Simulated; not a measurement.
# Cd2Se3: what a guessed cell relaxes into, part 2 of 3

Aim: relax a trial structure of Cd2Se3 and see where it ends.

DFT PBE, scalar-relativistic, plane waves, PAW. The steps go on from the part before.

## Step 3: A loose first relaxation

File input.yaml:

```yaml
crystal:
  lattice:
    - [4.36970753, 0.0, 0.0]
    - [-2.18485377, 3.78427773, 0.0]
    - [0.0, 0.0, 6.922943]
  atoms:
    - { symbol: Cd, position: [0.66666667, 0.33333333, 0.75087351] }
    - { symbol: Cd, position: [0.33333333, 0.66666667, 0.24912649] }
    - { symbol: Se, position: [0.66666667, 0.33333333, 0.35401821] }
    - { symbol: Se, position: [0.33333333, 0.66666667, 0.64598179] }
    - { symbol: Se, position: [0.0, 0.0, 0.0] }
basis:
  ecutwfc: 420
kpoints:
  mp_grid: { grid: [6, 6, 4] }
hamiltonian:
  xc: pbe
scf:
  occupations: { method: gaussian, width: 0.1 }
  lower_state_search: "off"
output:
  forces: true
  stress: true
  eigenvalues: true
relax:
  adjacent_minimum: "off"
  f_tol: 0.04
  max_steps: 70
  cell: { stress_tol: 0.4 }
```

Command:

```console
$ dft run input.yaml --threads 1 --pin off --max-ram 2560MiB --backend cpu --events-out ev --progress --plain --runs-dir out
```

The log of the run:

```text
Warning: RAYON_NUM_THREADS=1 ignored (pool sized by the plan → 1); use --threads N
Engine: dft, x86_64-unknown-linux-gnu
Pseudopotentials: kind: paw
Pseudopotential: Cd, paw, valence charge 20, recommended cutoff 420 eV (normal), Cd.paw
Pseudopotential: Se, paw, valence charge 16, recommended cutoff 420 eV (normal), Se.paw
Functional definition: PBE
  parameter kappa = 0.804
  parameter beta = 0.06672455060314922
  exchange = pbe_x(kappa = kappa, mu = beta*pi^2/3)
  correlation = pbe_c(beta = beta)
Crystal: 5 atoms, lattice volume = 114.479 Å³
Basis set: ecut = 420 eV, 2249 PW (Γ), exchange–correlation on 60×60×96 points (8 copies of the dense FFT grid, shifted against one another)
Bands: 53, of which v1, the nominal top of the filled ones, is band 44 counted from 1 (43 counted from 0)
Symmetry: 12 space group operations
Space group: P-3m1 (ITA 164), of the structure as read, at distance tolerance 4.9e-5 Å
k-points: 24 of 144
Non-local potential: Cd, projectors of the file, l = 0: 3, l = 1: 2, l = 2: 2, l = 3: 1
Non-local potential: Se, projectors of the file, l = 0: 2, l = 1: 2, l = 2: 3, l = 3: 1
PAW form: soft (Blöchl's): semilocal exchange-correlation on the pseudo side does not see the compensation charge
PAW one-centre angular grid: Cd, 590 points (default); XC on 64 Gauss nodes
PAW one-centre angular grid: Se, 590 points (default); XC on 64 Gauss nodes
Initial density: superposition of atomic densities (neutral atoms: chi_scale 0, normalization atom), corrected by the library's trained network
Initial wavefunctions: pseudopotential atomic-orbital guess
Functional: x = pbe(κ = 0.804, μ = 0.2195149727645171), c = pbe(β = 0.06672455060314922)
SCF iter   1: F=—  HF=-32916.048637 eV  |F-HF|=—  |Δ(HF+E_count)|=         —  Δρ=1.55e-3  dr2=5.38e-3  ethr=1.77e-3  ⟨swp⟩=5.8  Hψ=4330  notcnv=0  defer=21
preconditioner: auto → LDOS  [metal: Δε(μ)=0.008 eV  Ē_g=11.901 eV  σ=0.100 eV  W_gap=0.05  n_scr=34 (ndim 8)  ℏωp=22.5 eV  f_vac=0.058  D(μ)=3.57/eV (n_scr^D=22)  β→1.0]
SCF iter   2: F=—  HF=-32916.049219 eV  |F-HF|=—  |Δ(HF+E_count)|=   5.82e-4  Δρ=9.35e-4  dr2=1.99e-3  ethr=6.12e-6  ⟨swp⟩=2.0  Hψ=1973  notcnv=0  defer=39
SCF iter   3: F=—  HF=-32916.049002 eV  |F-HF|=—  |Δ(HF+E_count)|=   2.17e-4  Δρ=5.68e-4  dr2=6.16e-4  ethr=2.27e-6  ⟨swp⟩=2.0  Hψ=1649  notcnv=0  defer=39
SCF iter   4: F=—  HF=-32916.048853 eV  |F-HF|=—  |Δ(HF+E_count)|=   1.49e-4  Δρ=1.59e-4  dr2=1.21e-4  ethr=6.99e-7  ⟨swp⟩=2.0  Hψ=1666  notcnv=0  defer=39
SCF iter   5: F=—  HF=-32916.048833 eV  |F-HF|=—  |Δ(HF+E_count)|=   1.95e-5  Δρ=5.77e-5  dr2=4.77e-6  ethr=1.38e-7  ⟨swp⟩=2.0  Hψ=1332  notcnv=0  defer=39
SCF iter   6: F=—  HF=-32916.048806 eV  |F-HF|=—  |Δ(HF+E_count)|=   2.76e-5  Δρ=1.69e-5  dr2=2.83e-7  ethr=5.42e-9  ⟨swp⟩=2.0  Hψ=1802  notcnv=0  defer=39
SCF iter   7: F=-32916.048806 eV  HF=-32916.048806 eV  |F-HF|=1.49e-8  |Δ(HF+E_count)|=   1.13e-7  Δρ=4.64e-6  dr2=2.81e-8  ethr=1.14e-10  ⟨swp⟩=8.9  Hψ=5776  notcnv=0
SCF 1 converged in 7 iterations: F = -32916.048806 eV  dr2 = 2.81e-8
relax step   1: F+E_penalty+E_count = -32916.04880574 eV  Δ(F+E_penalty+E_count) = +0.000e0 eV  max|allowed force component| = 1.033e0 eV/Å  Δτ_max = 0.0000 Å  P = +8.049 GPa  Ω = 114.479 Å³  (7 SCF iters, dr2 threshold 1.00e-7 eV, accepted)
Crystal: 5 atoms, lattice volume = 130.835 Å³
Basis set: ecut = 420 eV, 2599 PW (Γ), exchange–correlation on 60×60×96 points (8 copies of the dense FFT grid, shifted against one another)
Initial density: handed on by an earlier stage of this run
Initial wavefunctions: those handed on with the density
iter 1 solved again at ethr=2.56e-4 eV; its pass at ethr=3.10e-3 eV (dr2=2.25e-1 eV) is discarded
SCF iter   1: F=—  HF=-32916.524353 eV  |F-HF|=—  |Δ(HF+E_count)|=         —  Δρ=1.49e-2  dr2=2.24e-1  ethr=2.56e-4  ⟨swp⟩=2.0  Hψ=7204  notcnv=0
preconditioner: auto → LDOS  [metal: Δε(μ)=0.054 eV  Ē_g=11.235 eV  σ=0.100 eV  W_gap=0.28  n_scr=34 (ndim 8)  ℏωp=21.0 eV  f_vac=0.086  D(μ)=5.87/eV (n_scr^D=42)  β→1.0]
SCF iter   2: F=—  HF=-32916.496910 eV  |F-HF|=—  |Δ(HF+E_count)|=   2.74e-2  Δρ=1.01e-2  dr2=1.34e-1  ethr=2.55e-4  ⟨swp⟩=3.1  Hψ=2693  notcnv=0
SCF iter   3: F=—  HF=-32916.444653 eV  |F-HF|=—  |Δ(HF+E_count)|=   5.23e-2  Δρ=1.07e-3  dr2=1.66e-3  ethr=1.52e-4  ⟨swp⟩=2.0  Hψ=2422  notcnv=0
SCF iter   4: F=—  HF=-32916.445245 eV  |F-HF|=—  |Δ(HF+E_count)|=   5.92e-4  Δρ=4.79e-4  dr2=5.15e-4  ethr=1.89e-6  ⟨swp⟩=2.1  Hψ=2340  notcnv=0
SCF iter   5: F=—  HF=-32916.445177 eV  |F-HF|=—  |Δ(HF+E_count)|=   6.79e-5  Δρ=2.23e-4  dr2=2.03e-4  ethr=5.85e-7  ⟨swp⟩=2.0  Hψ=2120  notcnv=0
SCF iter   6: F=—  HF=-32916.445185 eV  |F-HF|=—  |Δ(HF+E_count)|=   8.20e-6  Δρ=1.21e-4  dr2=6.78e-5  ethr=2.31e-7  ⟨swp⟩=1.1  Hψ=1254  notcnv=0
SCF iter   7: F=—  HF=-32916.445175 eV  |F-HF|=—  |Δ(HF+E_count)|=   1.07e-5  Δρ=3.15e-5  dr2=1.79e-6  ethr=7.70e-8  ⟨swp⟩=2.0  Hψ=2145  notcnv=0
SCF iter   8: F=—  HF=-32916.445173 eV  |F-HF|=—  |Δ(HF+E_count)|=   1.60e-6  Δρ=1.66e-5  dr2=9.71e-7  ethr=5.68e-10  ⟨swp⟩=7.7  Hψ=6471  notcnv=0
SCF iter   9: F=-32916.445173 eV  HF=-32916.445173 eV  |F-HF|=2.10e-9  |Δ(HF+E_count)|=   3.22e-8  Δρ=3.02e-6  dr2=1.10e-8  ethr=5.68e-10  ⟨swp⟩=3.1  Hψ=4863  notcnv=0
SCF 2 converged in 9 iterations: F = -32916.445173 eV  dr2 = 1.10e-8
relax step   2: F+E_penalty+E_count = -32916.44517295 eV  Δ(F+E_penalty+E_count) = -3.964e-1 eV  max|allowed force component| = 1.545e-1 eV/Å  Δτ_max = 0.1508 Å  P = -1.266 GPa  Ω = 130.835 Å³  energy of the carried Pulay correction = -3.264e-3 eV  (9 SCF iters, dr2 threshold 5.00e-7 eV, accepted)
Crystal: 5 atoms, lattice volume = 129.154 Å³
Basis set: ecut = 420 eV, 2539 PW (Γ), exchange–correlation on 60×60×96 points (8 copies of the dense FFT grid, shifted against one another)
iter 1 solved again at ethr=3.29e-5 eV; its pass at ethr=3.10e-3 eV (dr2=2.90e-2 eV) is discarded
SCF iter   1: F=—  HF=-32916.498501 eV  |F-HF|=—  |Δ(HF+E_count)|=         —  Δρ=3.67e-3  dr2=3.03e-2  ethr=3.29e-5  ⟨swp⟩=2.0  Hψ=6564  notcnv=0
preconditioner: auto → LDOS  [metal: Δε(μ)=0.023 eV  Ē_g=11.338 eV  σ=0.100 eV  W_gap=0.13  n_scr=34 (ndim 8)  ℏωp=21.2 eV  f_vac=0.076  D(μ)=6.38/eV (n_scr^D=54)  β→1.0]
SCF iter   2: F=—  HF=-32916.494376 eV  |F-HF|=—  |Δ(HF+E_count)|=   4.12e-3  Δρ=2.53e-3  dr2=1.12e-2  ethr=3.29e-5  ⟨swp⟩=2.2  Hψ=2363  notcnv=0
SCF iter   3: F=—  HF=-32916.491276 eV  |F-HF|=—  |Δ(HF+E_count)|=   3.10e-3  Δρ=5.83e-4  dr2=2.06e-3  ethr=1.27e-5  ⟨swp⟩=2.0  Hψ=2187  notcnv=0
SCF iter   4: F=—  HF=-32916.491100 eV  |F-HF|=—  |Δ(HF+E_count)|=   1.76e-4  Δρ=4.10e-4  dr2=5.90e-4  ethr=2.34e-6  ⟨swp⟩=1.2  Hψ=1280  notcnv=0
SCF iter   5: F=—  HF=-32916.491004 eV  |F-HF|=—  |Δ(HF+E_count)|=   9.60e-5  Δρ=1.77e-4  dr2=1.11e-4  ethr=6.70e-7  ⟨swp⟩=2.6  Hψ=2002  notcnv=0
SCF iter   6: F=—  HF=-32916.491042 eV  |F-HF|=—  |Δ(HF+E_count)|=   3.84e-5  Δρ=7.15e-5  dr2=1.67e-5  ethr=1.27e-7  ⟨swp⟩=2.2  Hψ=1785  notcnv=0
SCF iter   7: F=-32916.491039 eV  HF=-32916.491039 eV  |F-HF|=1.21e-7  |Δ(HF+E_count)|=   3.29e-6  Δρ=1.76e-5  dr2=3.94e-7  ethr=5.68e-10  ⟨swp⟩=5.7  Hψ=6775  notcnv=0
SCF 3 converged in 7 iterations: F = -32916.491039 eV  dr2 = 3.94e-7
relax step   3: F+E_penalty+E_count = -32916.49103884 eV  Δ(F+E_penalty+E_count) = -4.587e-2 eV  max|allowed force component| = 1.147e-1 eV/Å  Δτ_max = 0.0588 Å  P = -0.703 GPa  Ω = 129.154 Å³  energy of the carried Pulay correction = -2.960e-3 eV  (7 SCF iters, dr2 threshold 5.00e-7 eV, accepted)
[... from here on, the SCF cycles and remarks between the steps are left out ...]
relax step   4: F+E_penalty+E_count = -32916.61829615 eV  Δ(F+E_penalty+E_count) = -1.273e-1 eV  max|allowed force component| = 2.605e-1 eV/Å  Δτ_max = 0.0920 Å  P = -0.611 GPa  Ω = 127.669 Å³  energy of the carried Pulay correction = -2.687e-3 eV  (9 SCF iters, dr2 threshold 5.00e-7 eV, accepted)
relax step   5: F+E_penalty+E_count = -32916.76589756 eV  Δ(F+E_penalty+E_count) = -1.476e-1 eV  max|allowed force component| = 3.873e-1 eV/Å  Δτ_max = 0.0841 Å  P = -0.319 GPa  Ω = 124.650 Å³  energy of the carried Pulay correction = -2.114e-3 eV  (8 SCF iters, dr2 threshold 5.00e-7 eV, accepted)
relax step   6: F+E_penalty+E_count = -32916.94421488 eV  Δ(F+E_penalty+E_count) = -1.783e-1 eV  max|allowed force component| = 8.127e-2 eV/Å  Δτ_max = 0.0960 Å  P = -0.129 GPa  Ω = 121.787 Å³  energy of the carried Pulay correction = -1.549e-3 eV  (7 SCF iters, dr2 threshold 5.00e-7 eV, accepted)
relax step   7: F+E_penalty+E_count = -32916.93796789 eV  Δ(F+E_penalty+E_count) = +6.247e-3 eV  max|allowed force component| = 2.109e-1 eV/Å  Δτ_max = 0.0616 Å  P = -0.435 GPa  Ω = 118.786 Å³  energy of the carried Pulay correction = -9.320e-4 eV  (7 SCF iters, dr2 threshold 5.00e-7 eV, rejected (line search))
relax step   8: F+E_penalty+E_count = -32916.96060873 eV  Δ(F+E_penalty+E_count) = -1.639e-2 eV  max|allowed force component| = 1.027e-1 eV/Å  Δτ_max = 0.0210 Å  P = +0.090 GPa  Ω = 120.732 Å³  energy of the carried Pulay correction = -1.335e-3 eV  (9 SCF iters, accepted)
relax step   9: F+E_penalty+E_count = -32916.96373981 eV  Δ(F+E_penalty+E_count) = -3.131e-3 eV  max|allowed force component| = 1.561e-2 eV/Å  Δτ_max = 0.0196 Å  P = -0.007 GPa  Ω = 120.431 Å³  energy of the carried Pulay correction = -1.273e-3 eV  (6 SCF iters, dr2 threshold 5.00e-7 eV, accepted)
relax step  10: F+E_penalty+E_count = -32917.01555732 eV  Δ(F+E_penalty+E_count) = -5.182e-2 eV  max|allowed force component| = 1.650e-2 eV/Å  Δτ_max = 0.0000 Å  P = +0.749 GPa  Ω = 120.431 Å³  stress off target by 2.12e0 GPa  SCF on the basis re-selected at this cell (its energy is not comparable with the rows above)  (7 SCF iters)
relax step  11: F+E_penalty+E_count = -32917.04125206 eV  Δ(F+E_penalty+E_count) = -2.569e-2 eV  max|allowed force component| = 1.008e-2 eV/Å  Δτ_max = 0.0079 Å  P = -0.088 GPa  Ω = 121.803 Å³  energy of the carried Pulay correction = -2.770e-4 eV  (6 SCF iters, dr2 threshold 5.00e-7 eV, accepted)
relax step  12: F+E_penalty+E_count = -32917.04810886 eV  Δ(F+E_penalty+E_count) = -6.857e-3 eV  max|allowed force component| = 3.290e-2 eV/Å  Δτ_max = 0.0082 Å  P = +0.147 GPa  Ω = 120.798 Å³  energy of the carried Pulay correction = -6.596e-5 eV  (6 SCF iters, dr2 threshold 5.00e-7 eV, accepted)
Basis set: ecut = 420 eV, 2369 PW (Γ), exchange–correlation on 54×54×120 points (8 copies of the dense FFT grid, shifted against one another)
iter 1 solved again at ethr=9.95e-8 eV; its pass at ethr=3.10e-3 eV (dr2=8.76e-5 eV) is discarded
SCF iter   1: F=—  HF=-32917.044458 eV  |F-HF|=—  |Δ(HF+E_count)|=         —  Δρ=5.00e-4  dr2=7.40e-6  ethr=9.95e-8  ⟨swp⟩=3.0  Hψ=6961  notcnv=0
preconditioner: auto → LDOS  [metal: Δε(μ)=0.099 eV  Ē_g=11.608 eV  σ=0.100 eV  W_gap=0.50  n_scr=36 (ndim 8)  ℏωp=21.9 eV  f_vac=0.046  D(μ)=3.54/eV (n_scr^D=24)  β→1.0]
SCF iter   2: F=—  HF=-32917.048059 eV  |F-HF|=—  |Δ(HF+E_count)|=   3.60e-3  Δρ=1.25e-5  dr2=2.38e-7  ethr=8.41e-9  ⟨swp⟩=2.0  Hψ=1773  notcnv=0
SCF iter   3: F=—  HF=-32917.048059 eV  |F-HF|=—  |Δ(HF+E_count)|=   1.10e-8  Δρ=6.12e-6  dr2=4.45e-8  ethr=2.70e-10  ⟨swp⟩=2.4  Hψ=2110  notcnv=0
SCF iter   4: F=—  HF=-32917.048059 eV  |F-HF|=—  |Δ(HF+E_count)|=   9.39e-9  Δρ=1.58e-6  dr2=3.73e-9  ethr=5.06e-11  ⟨swp⟩=2.0  Hψ=2260  notcnv=0
SCF iter   5: F=-32917.048059 eV  HF=-32917.048059 eV  |F-HF|=5.31e-10  |Δ(HF+E_count)|=   1.38e-9  Δρ=6.99e-7  dr2=6.87e-10  ethr=3.64e-12  ⟨swp⟩=4.7  Hψ=4633  notcnv=0
SCF 13 converged in 5 iterations: F = -32917.048059 eV  dr2 = 6.87e-10
relax step  13: F+E_penalty+E_count = -32917.04805901 eV  Δ(F+E_penalty+E_count) = +4.985e-5 eV  max|allowed force component| = 3.258e-2 eV/Å  Δτ_max = 0.0000 Å  P = +0.144 GPa  Ω = 120.798 Å³  stress off target by 1.99e-1 GPa  SCF on the basis re-selected at this cell (its energy is not comparable with the rows above)  (5 SCF iters)
basis re-selected at this cell: Δ(F+E_penalty+E_count) = +4.985e-5 eV, ΔP = -0.003 GPa vs the last step (what re-selecting the basis moved, of the pressure what is left beyond the Pulay correction that the steps carried, after the strain that the cell walked since its last selection, with what the two solves' SCF thresholds leave and, on support functions, any second-order correction that the steps lacked; it is no measure of the basis error at this ecutwfc). The dense FFT grid was sized anew with the basis: this SCF ran on 27×27×60 points, the steps before it on 30×30×60, so part of this shift can come from that change (see relax.cell in the input reference). This SCF's stress stands 1.99e-1 GPa from its target on what of the cell is left free (relax.cell.stress_tol is 4.00e-1 GPa) and its largest allowed force component is 3.26e-2 eV/Å (relax.f_tol is 4.00e-2 eV/Å): within both
SCF converged after 5 iterations
Free energy (F): -32917.048059 eV
Harris-Foulkes:  -32917.048059 eV  (|F-HF|=5.31e-10)
Internal energy: -32917.030346 eV  (E = F + TS)
E sigma→0 (E₀):  -32917.039203 eV
Entropy (-TS):   -0.017713 eV (-3.543 meV/atom)
Fermi energy:    9.367719 eV
--- Per-component energies (eV) ---
  E_band       = -2025.160550
  E_kinetic    = 1361.315982
  E_local      = -13842.507595  (includes V_loc(G=0)·N_el)
  E_nonlocal   = -1718.604832
  E_hartree    = 6667.688545
  E_xc         = -664.188730
  E_vxc        = -735.302451  (∫ρ·V_xc dr)
  E_paw        = -13901.372837  (= ΣΔE_a)
  E_vpaw       = -425.437785  (= ΣTr[D̂ρ^β])
  E_aug_tail   = -0.001766  (compensation charges beyond the density's cutoff)
  E_ewald      = -10819.359114
  E_smearing   = -0.017713  (= −TS)
  E_closure    = 0.000000  (closes the sum)
  Σ components = -32917.048059   (vs F -32917.048059, Δ=0.00e0)
--- Forces (eV/Å), atoms counted from 1 ---
  atom   1  Cd    -0.00000000     0.00000000    -0.00789761
  atom   2  Cd     0.00000000    -0.00000000     0.00789761
  atom   3  Se    -0.00000000    -0.00000000     0.03258151
  atom   4  Se     0.00000000     0.00000000    -0.03258151
  atom   5  Se     0.00000000    -0.00000000     0.00000000
  max |Σ_I F_I| component: 1.45e-19 eV/Å
--- Stress (GPa, compression-positive) ---
        0.199116      -0.000000       0.000000
       -0.000000       0.199116       0.000000
        0.000000       0.000000       0.033929
  P = ⅓ Tr σ = 0.1441 GPa (1.441 kbar)
--- Band table (eV; the first three rows and the last of 24) ---
  k-point 0: bands = ["-92.6237", "-92.6237", "-53.6885", "-53.6885", "-53.6885", "-53.6885", "-53.6844", "-53.6841", "-37.8923", "-37.8917", "-37.8833", "-37.8833", "-37.8814", "-37.8814", "-37.8517", "-37.8517", "-37.8514", "-37.8514", "-37.7754", "-37.7712", "-37.7712", "-37.7532", "-37.7532", "-3.9432", "-3.1731", "-2.6828", "1.1812", "1.1812", "1.2655", "1.2655", "1.3320", "1.3627", "1.4574", "1.4574", "1.5103", "1.5103", "5.0922", "5.9108", "8.7709", "8.7709", "8.8448", "8.8448", "9.4153", "9.6552", "9.6552", "11.0434", "13.3806", "14.0698", "15.6812", "15.6812", "15.9104", "16.6535", "16.6535"]
  k-point 1: bands = ["-92.6237", "-92.6237", "-53.6886", "-53.6886", "-53.6885", "-53.6885", "-53.6844", "-53.6841", "-37.8923", "-37.8917", "-37.8833", "-37.8833", "-37.8814", "-37.8814", "-37.8517", "-37.8517", "-37.8514", "-37.8514", "-37.7754", "-37.7712", "-37.7712", "-37.7532", "-37.7532", "-3.8750", "-3.3686", "-2.5371", "1.1777", "1.1777", "1.2691", "1.2691", "1.2947", "1.3845", "1.4577", "1.4577", "1.5100", "1.5100", "4.7734", "6.5231", "8.6432", "8.6432", "8.7229", "9.0163", "9.0163", "9.6121", "9.6121", "11.6523", "13.2685", "13.9846", "15.4738", "15.4738", "16.1211", "17.0795", "17.0795"]
  k-point 2: bands = ["-92.6237", "-92.6237", "-53.6886", "-53.6886", "-53.6885", "-53.6885", "-53.6844", "-53.6841", "-37.8923", "-37.8917", "-37.8833", "-37.8833", "-37.8814", "-37.8814", "-37.8517", "-37.8517", "-37.8514", "-37.8514", "-37.7754", "-37.7712", "-37.7712", "-37.7532", "-37.7532", "-3.7305", "-3.5985", "-2.4331", "1.1746", "1.1746", "1.2686", "1.2724", "1.2724", "1.3946", "1.4580", "1.4580", "1.5097", "1.5097", "4.5837", "7.4373", "7.7434", "8.5847", "8.5847", "9.1319", "9.1319", "9.5557", "9.5557", "12.1918", "13.2191", "13.7306", "15.3339", "15.3339", "16.6281", "17.1704", "17.5229"]
  k-point 23: bands = ["-92.6237", "-92.6237", "-53.6891", "-53.6891", "-53.6891", "-53.6890", "-53.6842", "-53.6842", "-37.8919", "-37.8919", "-37.8837", "-37.8823", "-37.8823", "-37.8810", "-37.8518", "-37.8514", "-37.8514", "-37.8510", "-37.7752", "-37.7713", "-37.7713", "-37.7530", "-37.7530", "-2.8830", "-2.7411", "-2.7411", "1.2014", "1.3857", "1.3857", "1.4225", "1.4574", "1.5434", "1.5434", "1.6197", "1.6197", "1.6841", "4.9396", "4.9396", "5.8148", "6.8409", "6.8409", "7.8681", "8.0426", "8.0426", "8.2207", "13.1483", "13.1483", "15.6145", "16.1258", "16.1258", "16.2368", "17.2467", "17.2467"]
--- Relaxed structure (11 steps of the walk, 10 accepted, 2 SCFs on fresh bases) ---
  F+E_penalty+E_count = -32917.04805901 eV   max|allowed force component| = 3.258e-2 eV/Å   (the final SCF, on the basis selected at the relaxed cell)
  cell:  # Å, volume = 120.7976 Å³
    - [3.9780997755234164, 2.6280442411104104e-9, -3.656979139915783e-17]
    - [-1.9890498900376612, 3.4451354630784294, -3.9766404264517525e-18]
    - [-5.79376490208132e-17, -4.072516788473805e-17, 8.814069263435416]
  atoms:
    - { symbol: Cd, position: [0.6666666666666666, 0.33333333333333326, 0.8029968201877293] }
    - { symbol: Cd, position: [0.3333333333333333, 0.6666666666666666, 0.19700317981227072] }
    - { symbol: Se, position: [0.6666666666666666, 0.33333333333333326, 0.3683831847342204] }
    - { symbol: Se, position: [0.3333333333333333, 0.6666666666666666, 0.63161681526578] }
    - { symbol: Se, position: [-8.132302156308315e-34, 2.3495570991564e-34, 1.1025344704265156e-18] }
```

Run time: 86 s. Hardware: 1 thread of Intel Xeon Platinum 8488C (Sapphire Rapids), shared host; peak memory 0.52 GiB.

Step by step:

```csv
step,energy from step 1 (eV/cell),largest force component (eV/Å),pressure (GPa),volume (Å³)
1,0.0000,1.0330,8.05,114.48
2,-0.3964,0.1545,-1.27,130.84
3,-0.4422,0.1147,-0.70,129.15
4,-0.5695,0.2605,-0.61,127.67
5,-0.7171,0.3873,-0.32,124.65
6,-0.8954,0.0813,-0.13,121.79
7,-0.8892,0.2109,-0.43,118.79
8,-0.9118,0.1027,0.09,120.73
9,-0.9149,0.0156,-0.01,120.43
10,-0.9668,0.0165,0.75,120.43
11,-0.9924,0.0101,-0.09,121.80
12,-0.9993,0.0329,0.15,120.80
13,-0.9993,0.0326,0.14,120.80
```

Step 1 is the start. Steps 10, 13 each repeat the geometry before them on a plane-wave basis chosen anew, so the energy can jump there without any move. Step 7 was tried and not accepted.

|  | before | after | change |
| --- | --- | --- | --- |
| a (Å) | 4.370 | 3.978 | -9.0 % |
| b (Å) | 4.370 | 3.978 | -9.0 % |
| c (Å) | 6.923 | 8.814 | +27.3 % |
| volume (Å³/atom) | 22.90 | 24.16 | +5.5 % |
| shortest distance (Å) | 2.625 | 2.749 | +4.7 % |
| space group (0.01 Å) | P-3m1 | P-3m1 | same |

The run keeps the 12 symmetry operations of the start, so it could not have lowered the symmetry.

[end of part 2 of 3]
